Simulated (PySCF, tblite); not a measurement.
**C8H9BO: geometry, infrared bands and NMR shifts**

Wanted: the infrared bands and NMR shifts of C8H9BO (`BC#C/C=C(/C#C)COC`), by calculation.

The runs use tblite 0.8.0 and PySCF 2.14.0, with density-fitted response routines of our own; the level of theory stands in each step. All values are computed, except where a source is named. Atoms count from 0, in the outputs and in this text.

### Step 1. The starting structure

19 atoms, charge 0, multiplicity 1; geometry from: force field or distance geometry start.

Bonds of the start (Å): B0–C1 1.55, C1–C2 1.20, C2–C3 1.46, C3–C4 1.34, C4–C5 1.43, C5–C6 1.21, C4–C7 1.46, C7–O8 1.37, O8–C9 1.39, B0–H10 1.18, B0–H11 1.17, C3–H12 1.08, C6–H13 1.06, C7–H14 1.11, C7–H15 1.14, C9–H16 1.14, C9–H17 1.13, C9–H18 1.10.

### Step 2. Optimising the geometry with GFN2-xTB

The job: settings as JSON, then the geometry in Å.

```
{"job": {"kind": "relax", "xc": "GFN2-xTB", "basis": "xTB"}, "charge": 0, "multiplicity": 1}
B      3.442600    -2.471900    -1.204200
C      2.647000    -1.248800    -0.692900
C      2.031700    -0.314000    -0.264100
C      1.273600     0.828000     0.243300
C     -0.051500     0.714700     0.418500
C     -0.715500     1.870700     0.923300
C     -1.255300     2.854700     1.374500
C     -0.654200    -0.565200     0.073400
O     -1.600800    -0.573300    -0.914900
C     -2.722200     0.206900    -0.669300
H      3.333900    -3.485800    -0.606100
H      4.361400    -2.360000    -1.920400
H      1.812100     1.722300     0.506200
H     -1.732000     3.720800     1.757900
H      0.118300    -1.351900    -0.077000
H     -1.195000    -0.909100     1.017200
H     -3.468700     0.118300    -1.522900
H     -2.395900     1.289200    -0.709500
H     -3.239400    -0.036500     0.274600
```

The run is started by

```
> OMP_NUM_THREADS=1 python probes_run.py task.json out
```

The driver reads the jobs from task.json and runs them one after another.

Output:

```text
step      E/eV     max force
  0    -729.93626    3.384
  1    -730.08640    5.970
  2    -730.32932    1.077
  3    -730.36997    1.828
  4    -730.41628    1.434
  5    -730.45560    0.444
  6    -730.47542    0.273
  7    -730.48588    0.224
  8    -730.49620    0.247
  9    -730.50405    0.250
 10    -730.51257    0.251
 11    -730.52031    0.170
 12    -730.52674    0.161
 13    -730.53129    0.129
 14    -730.53453    0.128
 15    -730.53720    0.160
 16    -730.53984    0.152
 17    -730.54232    0.113
 18    -730.54449    0.101
 19    -730.54626    0.085
 20    -730.54761    0.081
 21    -730.54862    0.071
 22    -730.54941    0.069
 23    -730.55010    0.066
 24    -730.55084    0.079
 25    -730.55158    0.072
 26    -730.55228    0.071
 27    -730.55304    0.070
 28    -730.55403    0.081
 29    -730.55524    0.097
 30    -730.55633    0.084
 31    -730.55709    0.063
 32    -730.55765    0.054
 33    -730.55823    0.063
 34    -730.55889    0.074
 35    -730.55943    0.057
 36    -730.55982    0.042
 37    -730.56016    0.043
 38    -730.56055    0.049
 39    -730.56098    0.055
 40    -730.56142    0.051
 41    -730.56185    0.059
 42    -730.56223    0.050
 43    -730.56252    0.034
 44    -730.56271    0.031
 45    -730.56287    0.031
 46    -730.56306    0.036
 47    -730.56332    0.038
 48    -730.56362    0.045
 49    -730.56400    0.055
 50    -730.56451    0.059
 51    -730.56516    0.071
 52    -730.56581    0.061
 53    -730.56631    0.057
 54    -730.56670    0.045
 55    -730.56714    0.052
 56    -730.56772    0.054
 57    -730.56827    0.046
 58    -730.56864    0.037
 59    -730.56889    0.038
 60    -730.56916    0.036
 61    -730.56945    0.033
 62    -730.56969    0.030
 63    -730.56988    0.030
 64    -730.57009    0.032
 65    -730.57036    0.042
 66    -730.57064    0.037
 67    -730.57081    0.024
 68    -730.57091    0.025
 69    -730.57098    0.018
 70    -730.57107    0.018
 71    -730.57112    0.017
 72    -730.57117    0.019
 73    -730.57122    0.021
 74    -730.57130    0.023
 75    -730.57142    0.022
 76    -730.57154    0.029
 77    -730.57165    0.033
 78    -730.57179    0.033
 79    -730.57202    0.040
 80    -730.57234    0.037
 81    -730.57266    0.039
 82    -730.57288    0.031
 83    -730.57303    0.028
 84    -730.57317    0.031
 85    -730.57333    0.031
 86    -730.57350    0.029
 87    -730.57368    0.034
 88    -730.57393    0.041
 89    -730.57435    0.053
 90    -730.57505    0.068
 91    -730.57590    0.078
 92    -730.57655    0.087
 93    -730.57726    0.067
 94    -730.57780    0.052
 95    -730.57842    0.061
 96    -730.57919    0.072
 97    -730.58002    0.074
 98    -730.58044    0.034
 99    -730.58071    0.045
100    -730.58089    0.037
101    -730.58106    0.037
102    -730.58132    0.031
103    -730.58168    0.038
104    -730.58204    0.041
105    -730.58228    0.068
106    -730.58241    0.104
107    -730.58253    0.028
108    -730.58259    0.057
109    -730.58266    0.053
110    -730.58265    0.056
111    -730.58275    0.048
112    -730.58278    0.015
113    -730.58281    0.015
114    -730.58284    0.017
115    -730.58287    0.012
116    -730.58290    0.013
117    -730.58295    0.017
118    -730.58301    0.024
119    -730.58307    0.020
120    -730.58311    0.016
121    -730.58315    0.014
122    -730.58321    0.018
123    -730.58326    0.020
124    -730.58331    0.018
125    -730.58335    0.015
126    -730.58338    0.013
127    -730.58342    0.016
128    -730.58345    0.014
129    -730.58348    0.013
130    -730.58351    0.011
131    -730.58354    0.014
132    -730.58358    0.016
133    -730.58362    0.016
134    -730.58367    0.013
135    -730.58371    0.012
136    -730.58374    0.018
137    -730.58378    0.018
138    -730.58382    0.013
139    -730.58386    0.011
140    -730.58390    0.014
141    -730.58393    0.015
142    -730.58395    0.011
143    -730.58397    0.006
```

Relaxation path: (not every step is listed)

```tsv
step	energy from step 0 (eV)	largest force (eV/Å)
0	0.0000	3.3842
1	-0.1501	5.9698
2	-0.3931	1.0767
3	-0.4337	1.8280
4	-0.4800	1.4341
5	-0.5193	0.4442
6	-0.5392	0.2726
7	-0.5496	0.2239
8	-0.5599	0.2470
21	-0.6124	0.0708
34	-0.6226	0.0739
47	-0.6271	0.0382
60	-0.6329	0.0365
73	-0.6350	0.0213
86	-0.6372	0.0294
99	-0.6445	0.0447
112	-0.6465	0.0153
125	-0.6471	0.0151
138	-0.6476	0.0132
139	-0.6476	0.0114
140	-0.6476	0.0142
141	-0.6477	0.0148
142	-0.6477	0.0114
143	-0.6477	0.0057
```

Close pairs (by a distance rule), those that changed most:

```tsv
bond	before (Å)	after (Å)	change (Å)
C2–C3	1.462	1.397	-0.065
B0–C1	1.546	1.487	-0.059
C4–C7	1.456	1.514	+0.058
C9–H16	1.137	1.088	-0.049
C7–O8	1.369	1.413	+0.044
C7–H15	1.141	1.102	-0.039
C9–H17	1.131	1.096	-0.035
C1–C2	1.198	1.218	+0.020
```

The next job starts from the end point, and lists it.

### Step 3. Infrared spectrum with GFN2-xTB

The job: settings as JSON, then the geometry in Å.

```
{"job": {"kind": "ir", "xc": "GFN2-xTB", "basis": "xTB"}, "charge": 0, "multiplicity": 1}
B      3.339932    -2.381404    -1.335728
C      2.592341    -1.227708    -0.767746
C      1.963271    -0.291491    -0.307138
C      1.264132     0.798077     0.217650
C     -0.009569     0.730240     0.655787
C     -0.667384     1.873019     1.151771
C     -1.267142     2.825116     1.576153
C     -0.812268    -0.551554     0.582350
O     -1.402467    -0.769283    -0.682650
C     -2.434537     0.131880    -0.995142
H      3.517549    -3.333747    -0.678389
H      3.748727    -2.322054    -2.430525
H      1.801369     1.738970     0.251547
H     -1.778308     3.663112     1.946042
H     -0.144501    -1.405580     0.729478
H     -1.588276    -0.546200     1.364361
H     -2.845308    -0.194278    -1.948602
H     -2.065088     1.159393    -1.090432
H     -3.222279     0.112741    -0.231084
```

Output:

```text
mode    cm-1     km/mol
  1      23.2      0.75
  2      71.3      2.33
  3      74.1      0.18
  4      91.9      2.09
  5     102.2     11.81
  6     147.7      1.31
  7     162.2      0.33
  8     204.8      0.92
  9     217.3      0.97
 10     259.9      9.22
 11     290.6      0.90
 12     351.0      4.79
 13     404.2      1.86
 14     439.9      1.06
 15     455.0      0.73
 16     492.2      1.25
 17     579.8     10.34
 18     659.7     13.41
 19     668.5     16.20
 20     789.3    157.46
 21     807.4     15.80
 22     807.7      7.01
 23     828.8      9.34
 24     852.2      2.40
 25     952.4     25.74
 26     981.6      5.88
 27    1097.9     89.49
 28    1123.0     17.72
 29    1131.1     15.10
 30    1139.5      4.79
 31    1179.5     25.93
 32    1243.4      3.85
 33    1275.3     14.37
 34    1293.5     33.77
 35    1321.7     13.79
 36    1408.3      0.28
 37    1439.2      0.41
 38    1470.1      4.83
 39    1490.2      4.96
 40    1605.8      1.50
 41    2212.3     25.17
 42    2242.9     10.70
 43    2622.4    209.79
 44    2654.4    118.41
 45    2855.6     57.61
 46    2899.3     57.18
 47    2927.7     31.94
 48    2960.2     20.82
 49    3029.2     20.58
 50    3034.0     20.04
 51    3395.1      8.23
```

The strongest bands and the atoms that carry them (share of the mass-weighted mode):

```tsv
cm⁻¹	km/mol	atoms
789	157.5	H11 31 %, H10 31 %, B0 25 %
1098	89.5	O8 43 %, C9 25 %, C7 19 %
1294	33.8	C3 21 %, C4 16 %, H12 15 %, C1 14 %
2622	209.8	H10 56 %, H11 40 %
2654	118.4	H11 53 %, H10 36 %, B0 11 %
2856	57.6	H15 94 %
2899	57.2	H18 75 %, H17 17 %
2928	31.9	H17 77 %, H18 18 %
```

### Step 4. NMR shieldings: PBE0/pcSseg-1

Settings changed since step 3:

```diff
@@ -1,2 +1,2 @@
-{"job": {"kind": "ir", "xc": "GFN2-xTB", "basis": "xTB"}, "charge": 0, "multiplicity": 1}
+{"job": {"kind": "nmr", "xc": "PBE0", "basis": "pcSseg-1"}, "charge": 0, "multiplicity": 1}
 B      3.339932    -2.381404    -1.335728
```

Level: GIAO PBE0/pcSseg-1 NMR shielding, non-relativistic, gas phase.

Output:

```text
coarse grid: 16440 points
cycle   1  E = -409.4545226809  dE =  1.433e+00  |g| = 6.245e-01  |ddm| = 4.377e+00
cycle   2  E = -409.3654157435  dE =  8.911e-02  |g| = 9.140e-01  |ddm| = 1.666e+00
cycle   3  E = -409.5290596467  dE = -1.636e-01  |g| = 1.914e-01  |ddm| = 1.077e+00
cycle   4  E = -409.5362581922  dE = -7.199e-03  |g| = 9.896e-02  |ddm| = 2.234e-01
cycle   5  E = -409.5386604328  dE = -2.402e-03  |g| = 2.405e-02  |ddm| = 8.695e-02
cycle   6  E = -409.5387886116  dE = -1.282e-04  |g| = 5.704e-03  |ddm| = 3.044e-02
cycle   7  E = -409.5387956448  dE = -7.033e-06  |g| = 3.155e-03  |ddm| = 7.554e-03
final grid: 160432 points
cycle   8  E = -409.6107487108  dE = -4.020e-05  |g| = 1.115e-02  |ddm| = 8.622e-02
cycle   9  E = -409.6107085831  dE =  4.013e-05  |g| = 1.759e-02  |ddm| = 2.258e-02
cycle  10  E = -409.6107735231  dE = -6.494e-05  |g| = 2.849e-03  |ddm| = 1.420e-02
cycle  11  E = -409.6107755781  dE = -2.055e-06  |g| = 6.809e-04  |ddm| = 2.646e-03
cycle  12  E = -409.6107756740  dE = -9.586e-08  |g| = 1.603e-04  |ddm| = 6.938e-04
cycle  13  E = -409.6107756788  dE = -4.868e-09  |g| = 7.272e-05  |ddm| = 2.155e-04
cycle  14  E = -409.6107756801  dE = -1.232e-09  |g| = 3.477e-05  |ddm| = 9.146e-05
cycle  15  E = -409.6107756804  dE = -2.948e-10  |g| = 1.062e-05  |ddm| = 3.448e-05
converged SCF energy = -409.6107756804

GIAO shielding tensors (ppm)
atom      isotropic    diamagn.    paramagn.     s11        s22        s33       span
  0 B       35.550     196.798    -161.248    -31.817     -0.897    139.363    171.180
  1 C       57.259     257.145    -199.886    -15.984     -6.431    194.193    210.176
  2 C       34.214     254.719    -220.504    -22.548     -0.142    125.333    147.881
  3 C       56.702     258.992    -202.291    -52.968     74.345    148.728    201.696
  4 C       47.951     262.963    -215.012    -65.457     49.461    159.849    225.307
  5 C       95.516     249.771    -154.255     -8.585     -2.297    297.429    306.014
  6 C       88.406     260.562    -172.156     42.075     46.386    176.758    134.683
  7 C      110.340     241.881    -131.541     84.952     99.629    146.438     61.486
  8 O      288.933     396.658    -107.725    228.091    299.204    339.503    111.412
  9 C      126.539     244.725    -118.186     94.931    106.342    178.343     83.413
 10 H       24.824      30.159      -5.335     20.228     26.777     27.467      7.239
 11 H       24.800      29.675      -4.875     20.338     26.695     27.366      7.028
 12 H       24.756      29.566      -4.810     22.124     23.684     28.460      6.336
 13 H       28.246      34.557      -6.311     24.875     25.147     34.716      9.841
 14 H       26.806      30.277      -3.471     24.087     25.803     30.528      6.441
 15 H       27.895      30.137      -2.242     24.059     28.249     31.378      7.319
 16 H       27.938      28.432      -0.494     23.897     25.786     34.131     10.233
 17 H       27.857      29.969      -2.111     23.763     27.500     32.308      8.545
 18 H       28.508      28.627      -0.120     25.182     26.500     33.841      8.659
```

Run time: 44 s. Hardware: 1 thread of Arm Neoverse V2, shared host; peak memory 1 GiB.

The references, computed at this level on geometries of the same kind, shield at (ppm): ¹H TMS 31.72, ¹³C TMS 186.9, ¹⁷O H2O 336.1, ¹¹B BF3·OEt2 100.1. Their shielding less the atom's gives the shift. The references are single molecules in the gas phase, so shifts against H2O, NH3, PH3, H3PO4 or CFCl3 are not on the usual liquid scales and can be off by tens of ppm. Atoms listed in one row are averaged.

```tsv
atoms	environment	σ (ppm)	δ (ppm)	δ scaled to CDCl3
C2	alkyne carbon	34.2	152.7	147.1
C4	fully substituted alkene carbon	48.0	139.0	133.7
C3	alkene CH	56.7	130.2	125.2
C1	alkyne carbon	57.3	129.7	124.6
C6	terminal alkyne carbon	88.4	98.5	94.2
C5	alkyne carbon	95.5	91.4	87.3
C7	allylic sp3 CH2 bonded to O	110.3	76.6	72.8
C9	methyl carbon bonded to O	126.5	60.4	57.0
H12	hydrogen on an alkene CH	24.76	6.96	6.67
H10, H11	hydrogen on a boron bonded to C	24.81	6.90	–
H14, H15	hydrogen on an allylic sp3 CH2 bonded to O	27.35	4.37	4.22
H16, H17, H18	hydrogen on a methyl carbon bonded to O	28.10	3.62	3.51
H13	hydrogen on a terminal alkyne carbon	28.25	3.47	3.38
B0	boron bonded to C, 2 H	35.5	64.5	–
O8	ether oxygen	288.9	47.1	–
```

The scaled column applies a straight-line fit of computed shieldings to shifts measured in CDCl3 (root-mean-square error 0.16 ppm for H, 1.9 ppm for C).

The run also stored atomic charges by several schemes (e):

```tsv
atoms	Mulliken	IAO	Hirshfeld	ESP fit
B0	0.14	0.01	0.15	0.38
C1	-0.23	-0.13	-0.10	-0.21
C2	0.16	0.02	0.00	-0.03
C3	-0.09	-0.14	-0.02	-0.15
C4	-0.40	-0.01	0.02	0.16
C5	0.47	-0.03	-0.04	-0.12
C6	-0.41	-0.23	-0.09	-0.34
C7	0.17	-0.06	0.00	-0.13
O8	-0.51	-0.38	-0.14	-0.24
C9	-0.03	-0.20	-0.05	-0.20
```

Mayer bond orders: B0–C1 1.22, C1–C2 2.17, C2–C3 1.19, C3–C4 1.72, C4–C5 1.03, C5–C6 2.30, C4–C7 1.06, C7–O8 0.96, O8–C9 0.93.

### Step 5. Summary of results

| quantity | value |
| --- | --- |
| strongest single infrared mode (GFN2-xTB) | 2622 cm⁻¹, 210 km/mol |
| zero-point energy (GFN2-xTB) | 86.9 kcal/mol |
| ¹³C shifts against TMS (PBE0/pcSseg-1) | 152.7, 139.0, 130.2, 129.7, 98.5, 91.4, 76.6, 60.4 ppm |
| ¹H shifts against TMS (PBE0/pcSseg-1, means over atoms taken as alike) | 6.96, 6.90, 4.37, 3.62, 3.47 ppm |
| ¹¹B shifts against BF3·OEt2 (PBE0/pcSseg-1) | 64.5 ppm |
| ¹⁷O shifts against H2O (PBE0/pcSseg-1) | 47.1 ppm |

What this shows: Relaxing lowered the energy by 0.648 eV in 143 steps; the close pair that moved most is C2–C3, from 1.462 to 1.397 Å. No mode is imaginary among the 51: a minimum at this level. The strongest single mode, at 2622 cm⁻¹, moves mainly H10 and H11. GFN2-xTB is a fitted tight-binding method: band positions and strengths are rough. Its intensities can rank the bands wrongly. H12 (hydrogen on an alkene CH) lies farthest downfield among hydrogen, at 6.96 ppm; olefinic region. At PBE0/pcSseg-1: The widest tensor belongs to C5: span 306 ppm, with a paramagnetic part of -154 ppm.
